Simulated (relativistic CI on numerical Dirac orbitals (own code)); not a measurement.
**Fl LXIV (Fl⁶³⁺): levels and lines**

Aim: the low levels of Fl⁶³⁺, their labels and the strongest lines; runs with one setting changed show what the result hangs on.

Program: relativistic CI on numerical Dirac orbitals (own code) version 2. Level of theory: Dirac-Coulomb-Breit CI, KLI orbitals optimised for each configuration, model QED (radiative potential, 1s self-energy scaled to tabulated hydrogen-like ionisation energies). These are calculated values, not measurements, unless marked.

### 1 The system

| Item | Value |
| --- | --- |
| ion | Fl⁶³⁺ (Fl LXIV) |
| nuclear charge | 114 |
| electrons | 51 |
| isotope | A = 290 |
| first configuration typed | [Kr] 4d10 4f5 |

Outer shells as boxes (Hund's rule):

first configuration typed
```
[Kr] core
4d [↑↓][↑↓][↑↓][↑↓][↑↓]
4f [↑ ][↑ ][↑ ][↑ ][↑ ][  ][  ]
```

### 2 The main run

Input settings:

```ini
atom Fl  Z=114  charge=63  electrons=51
nucleus A=290  rms_radius_fm=6.1036
hamiltonian dirac-coulomb  breit=on  qed=on  c_scale=1
orbitals kli  potential=per-configuration
slater_scale 1
correlation none
mixing on
configurations
  [Kr] 4d10 4f5
  [Kr] 4d10 4f4 5s
  [Kr] 4d10 4f3 5s2
  [Kr] 4d10 4f4 5p
  [Ar] 3d10 4s 4p6 4d10 4f6
  [Kr] 4d10 4f3 5s 5p
  [Kr] 4d10 4f3 5p2
  [Kr] 4d10 4f4 6s
end
```

The program writes no log. Results of the run, from its result record (rounded, main fields):

```text
{
  "status": "converged",
  "levels [i, E_cm, J2, conf, term, w_term, jj, w_jj, g, tau_s]": [
    [0, 0, 5, "4s2 4f5", "4G*", 0.3348, "4f5/2^5", 0.9833, 0.7859, "-"],
    [1, 335968.31, 7, "4s2 4f5", "4G*", 0.4024, "4f5/2^4 4f7/2", 0.9843, 0.9894, 7.477e-07],
    [2, 351667.54, 5, "4s2 4f5", "6H*", 0.2937, "4f5/2^4 4f7/2", 0.9753, 0.9079, 8.728e-07],
    [3, 360770.25, 3, "4s2 4f5", "4F*", 0.3916, "4f5/2^4 4f7/2", 0.988, 0.8237, 1.437e-06],
    [4, 383893.02, 15, "4s2 4f5", "2L*", 0.3065, "4f5/2^4 4f7/2", 0.9905, 0.9817, "-"],
    [5, 384489.15, 1, "4s2 4f5", "4D*", 0.3685, "4f5/2^4 4f7/2", 0.9752, 0.02981, 0.001398],
    [6, 402474.08, 9, "4s2 4f5", "2H*", 0.2592, "4f5/2^4 4f7/2", 0.966, 0.9965, 0.0002071],
    [7, 415809.18, 11, "4s2 4f5", "2I*", 0.2243, "4f5/2^4 4f7/2", 0.9743, 0.9876, 0.03462],
    [8, 423053.58, 13, "4s2 4f5", "2K*", 0.2481, "4f5/2^4 4f7/2", 0.9663, 0.9784, 0.002195],
    [9, 450588.4, 7, "4s2 4f5", "2G*", 0.2294, "4f5/2^4 4f7/2", 0.936, 1.028, 2.357e-05],
    [10, 479258.28, 9, "4s2 4f5", "2H*", 0.2012, "4f5/2^4 4f7/2", 0.9403, 1.032, 0.0001478],
    [11, 498785.54, 5, "4s2 4f5", "2D*", 0.2053, "4f5/2^4 4f7/2", 0.9601, 1.183, 9.229e-06],
    [12, 514601.42, 11, "4s2 4f5", "2H*", 0.2503, "4f5/2^4 4f7/2", 0.9404, 1.055, 0.0002138],
    [13, 523337.82, 3, "4s2 4f5", "4P*", 0.2499, "4f5/2^4 4f7/2", 0.9781, 1.424, 4.777e-05],
    [14, 646920.65, 7, "4s2 4f5", "4D*", 0.2577, "4f5/2^4 4f7/2", 0.9392, 1.192, 2.006e-05],
    [15, 706034.06, 9, "4s2 4f5", "6H*", 0.428, "4f5/2^3 4f7/2^2", 0.9658, 1.055, 4.193e-07],
    [16, 722998.32, 5, "4s2 4f5", "6F*", 0.3478, "4f5/2^3 4f7/2^2", 0.9776, 0.9236, 4.007e-07],
    [17, 727817.71, 15, "4s2 4f5", "4M*", 0.3605, "4f5/2^3 4f7/2^2", 0.9893, 1.041, 8.472e-07],
    [18, 731507.19, 7, "4s2 4f5", "6F*", 0.2287, "4f5/2^3 4f7/2^2", 0.9451, 1.082, 5.021e-07],
    [19, 737754.17, 3, "4s2 4f5", "4F*", 0.4354, "4f5/2^3 4f7/2^2", 0.9832, 0.7864, 6.02e-07],
    [20, 738680.42, 11, "4s2 4f5", "6H*", 0.3755, "4f5/2^3 4f7/2^2", 0.9509, 1.046, 8.129e-07],
    [21, 740154.04, 1, "4s2 4f5", "6F*", 0.4698, "4f5/2^3 4f7/2^2", 0.9711, 0.154, 5.737e-07],
    [22, 745019.49, 17, "4s2 4f5", "4M*", 0.5065, "4f5/2^3 4f7/2^2", 0.9958, 1.014, 1.227e-06],
    [23, 746605.65, 13, "4s2 4f5", "4L*", 0.2944, "4f5/2^3 4f7/2^2", 0.963, 1.04, 9.228e-07],
    [24, 763987.5, 5, "4s2 4f5", "4F*", 0.2028, "4f5/2^3 4f7/2^2", 0.948, 1.172, 6.289e-07],
    [25, 775739.17, 7, "4s2 4f5", "4G*", 0.3684, "4f5/2^3 4f7/2^2", 0.9699, 0.9681, 1.151e-06],
    [26, 779327.57, 9, "4s2 4f5", "4I*", 0.252, "4f5/2^3 4f7/2^2", 0.9466, 1.066, 1.062e-06],
    [27, 780228.13, 21, "4s2 4f5", "2N*", 0.4628, "4f5/2^3 4f7/2^2", 0.9937, 1.019, "-"],
    [28, 783553.59, 19, "4s2 4f5", "2N*", 0.3906, "4f5/2^3 4f7/2^2", 0.9789, 1.018, 0.001392],
    [29, 784367.4, 15, "4s2 4f5", "4L*", 0.4559, "4f5/2^3 4f7/2^2", 0.9819, 1, 1.876e-06],
    [30, 791276.55, 3, "4s2 4f5", "4P*", 0.3901, "4f5/2^3 4f7/2^2", 0.9796, 1.606, 1.276e-06],
    [31, 791566.17, 17, "4s2 4f5", "2M*", 0.5326, "4f5/2^3 4f7/2^2", 0.9917, 0.9914, 0.0005647],
    [32, 793517.82, 9, "4s2 4f5", "4H*", 0.3556, "4f5/2^3 4f7/2^2", 0.9602, 1.038, 1.462e-06],
    [33, 796368.16, 13, "4s2 4f5", "4K*", 0.2866, "4f5/2^3 4f7/2^2", 0.9835, 0.9949, 1.659e-06],
    [34, 796994.13, 11, "4s2 4f5", "2H*", 0.2534, "4f5/2^3 4f7/2^2", 0.9705, 0.9938, 2.334e-06],
    [35, 806192.52, 13, "4s2 4f5", "2K*", 0.3201, "4f5/2^3 4f7/2^2", 0.9823, 1.007, 2.752e-06],
    [36, 819229.96, 9, "4s2 4f5", "4I*", 0.2562, "4f5/2^3 4f7/2^2", 0.9759, 1.033, 9.914e-07],
    [37, 821078.29, 11, "4s2 4f5", "4G*", 0.257, "4f5/2^3 4f7/2^2", 0.9142, 1.127, 1.046e-06],
    [38, 828843.45, 5, "4s2 4f5", "4G*", 0.3578, "4f5/2^3 4f7/2^2", 0.9636, 0.8554, 2.053e-06],
    [39, 835131.93, 15, "4s2 4f5", "2K*", 0.4102, "4f5/2^3 4f7/2^2", 0.9829, 1.056, 4.331e-06],
    [40, 843394.43, 7, "4s2 4f5", "2F*", 0.2685, "4f5/2^3 4f7/2^2", 0.957, 1.132, 1.577e-06],
    [41, 853218.53, 11, "4s2 4f5", "2H*", 0.326, "4f5/2^3 4f7/2^2", 0.9746, 0.9697, 1.609e-06],
    [42, 854472.37, 5, "4s2 4f5", "4G*", 0.4309, "4f5/2^3 4f7/2^2", 0.9731, 1.039, 7.133e-07],
    [43, 864603.87, 7, "4s2 4f5", "4H*", 0.3506, "4f5/2^3 4f7/2^2", 0.9737, 0.8636, 2.51e-06],
    [44, 865617.26, 3, "4s2 4f5", "2D*", 0.3049, "4f5/2^3 4f7/2^2", 0.9825, 1.216, 1.359e-06],
    "... 155 more rows left out ..."
  ],
  "lines, the strongest and those to the lowest levels [upper, lower, type, S_au, A_per_s, branching]": [
    [1, 0, "M1", 10.46, 1.337e+06, 1],
    [2, 0, "M1", 5.86, 1.146e+06, 1],
    [3, 0, "M1", 2.197, 6.958e+05, 0.9999],
    [6, 1, "M1", 5.921, 4698, 0.973],
    [9, 0, "M1", 0.07619, 2.35e+04, 0.5539],
    [9, 1, "M1", 1.348, 6846, 0.1613],
    [9, 2, "M1", 3.606, 1.177e+04, 0.2774],
    [10, 1, "M1", 0.5757, 4568, 0.6752],
    [11, 0, "M1", 0.1606, 8.961e+04, 0.827],
    [13, 0, "M1", 0.01826, 1.765e+04, 0.8429],
    [14, 0, "M1", 0.03258, 2.974e+04, 0.5966],
    [15, 1, "M1", 16.04, 2.193e+06, 0.9195],
    [16, 1, "M1", 3.127, 8.15e+05, 0.3266],
    [16, 2, "M1", 3.994, 9.194e+05, 0.3684],
    [18, 1, "M1", 2.361, 4.927e+05, 0.2473],
    [18, 2, "M1", 7.014, 1.296e+06, 0.6507],
    [19, 2, "M1", 0.3738, 1.451e+05, 0.08732],
    [24, 2, "M1", 3.205, 1.01e+06, 0.6352]
  ],
  "n_levels_all": 2907,
  "total_energy [Ha]": -46536.779482,
  "configurations [conf, odd, states, E_av_cm, breit_Ha, qed_Ha, corr_Ha]": [
    ["4s2 4f5", 1, 2002, 1.2065e+06, 83.36, 60.54, "-"],
    ["4s2 4f4 5s", 0, 2002, 6.80759e+06, 83.47, 60.67, "-"],
    ["4s2 4f3 5s2", 1, 364, 1.25688e+07, 83.57, 60.79, "-"],
    ["4s2 4f4 5p", 1, 6006, 9.79599e+06, 83.47, 60.58, "-"],
    ["4s 4f6", 0, 6006, 1.88597e+07, 83.03, 60.25, "-"],
    ["4s2 4f3 5s 5p", 0, 4368, 1.5518e+07, 83.57, 60.71, "-"],
    ["4s2 4f3 5p2", 1, 5460, 1.85541e+07, 83.57, 60.62, "-"],
    ["4s2 4f4 6s", 0, 2002, 1.69358e+07, 83.38, 60.61, "-"]
  ],
  "radial 4s2 4f5 [Ha, bohr]": {"<r^-3>(4f)": 234.84, "<r^1>(4f)": 0.2209, "<r^2>(4f)": 0.055225, "<r^4>(4f)": 0.0047619, "<r^6>(4f)": 0.00059208, "F2(4f,4f)": 2.2072, "F4(4f,4f)": 1.4514, "F6(4f,4f)": 1.0657, "zeta(4f)": 0.50371},
  "radial 4s2 4f4 5s [Ha, bohr]": {"<r^-3>(4f)": 237.1, "<r^1>(4f)": 0.22002, "<r^2>(4f)": 0.054778, "<r^4>(4f)": 0.0046841, "<r^6>(4f)": 0.00057799, "F2(4f,4f)": 2.2174, "F4(4f,4f)": 1.4585, "F6(4f,4f)": 1.071, "zeta(4f)": 0.50927, "<r^1>(5s)": 0.37853, "<r^2>(5s)": 0.16057, "<r^4>(5s)": 0.034756, "G3(4f,5s)": 0.31267},
  "ionisation_energy [eV]": 4185.37
}
```

Run time: 0.97 s. Hardware: 1 thread, shared host.

The same levels in spectroscopic notation (° marks odd parity):

```csv
level,energy (cm⁻¹),LS purity (%),jj purity (%),radiative lifetime (s)
4f5 [4f5/2^5] J=5/2°,0.0,33,98,-
4f5 [4f5/2^4 4f7/2] J=7/2°,335968,40,98,7.5e-07
4f5 [4f5/2^4 4f7/2] J=5/2°,351668,29,98,8.7e-07
4f5 [4f5/2^4 4f7/2] J=3/2°,360770,39,99,1.4e-06
4f5 [4f5/2^4 4f7/2] J=15/2°,383893,31,99,-
4f5 [4f5/2^4 4f7/2] J=1/2°,384489,37,98,0.0014
4f5 [4f5/2^4 4f7/2] J=9/2°,402474,26,97,0.00021
4f5 [4f5/2^4 4f7/2] J=11/2°,415809,22,97,0.035
4f5 [4f5/2^4 4f7/2] J=13/2°,423054,25,97,0.0022
4f5 [4f5/2^4 4f7/2] J=7/2° (ii),450588,23,94,2.4e-05
4f5 [4f5/2^4 4f7/2] J=9/2° (ii),479258,20,94,0.00015
4f5 [4f5/2^4 4f7/2] J=5/2° (ii),498786,21,96,9.2e-06
4f5 [4f5/2^4 4f7/2] J=11/2° (ii),514601,25,94,0.00021
4f5 [4f5/2^4 4f7/2] J=3/2° (ii),523338,25,98,4.8e-05
```

Where the configurations lie:

```csv
configuration,levels among the lowest 60,parity,lowest (eV),highest (eV)
4f5,60,odd,0.00,125.35
```

Strongest E1 lines among the lowest 200 of 2907 levels, by gA:

```csv
upper,lower,wavelength (nm),A (1/s)
4f4 5s [4f5/2^4 5s] J=9/2,4f5 [4f5/2^4 4f7/2] J=11/2°,1.851,2.28e+07
4f4 5s [4f5/2^4 5s] J=9/2,4f5 [4f5/2^3 4f7/2^2] J=11/2° (iv),2.014,1.43e+07
4f4 5s [4f5/2^4 5s] J=7/2,4f5 [4f5/2^5] J=5/2°,1.723,1.49e+07
4f4 5s [4f5/2^4 5s] J=9/2,4f5 [4f5/2^3 4f7/2^2] J=11/2° (ii),1.991,1.05e+07
4f4 5s [4f5/2^4 5s] J=9/2,4f5 [4f5/2^3 4f7/2^2] J=9/2° (iii),1.990,8.54e+06
4f4 5s [4f5/2^4 5s] J=9/2,4f5 [4f5/2^3 4f7/2^2] J=9/2° (vi),2.048,8.48e+06
4f4 5s [4f5/2^4 5s] J=9/2,4f5 [4f5/2^4 4f7/2] J=9/2°,1.846,8.24e+06
4f4 5s [4f5/2^4 5s] J=9/2,4f5 [4f5/2^3 4f7/2^2] J=11/2° (v),2.021,7.85e+06
4f4 5s [4f5/2^4 5s] J=9/2,4f5 [4f5/2^4 4f7/2] J=11/2° (ii),1.885,7.42e+06
4f4 5s [4f5/2^4 5s] J=7/2,4f5 [4f5/2^3 4f7/2^2] J=7/2° (ii),1.989,8.18e+06
```

[end of part 1 of 2]
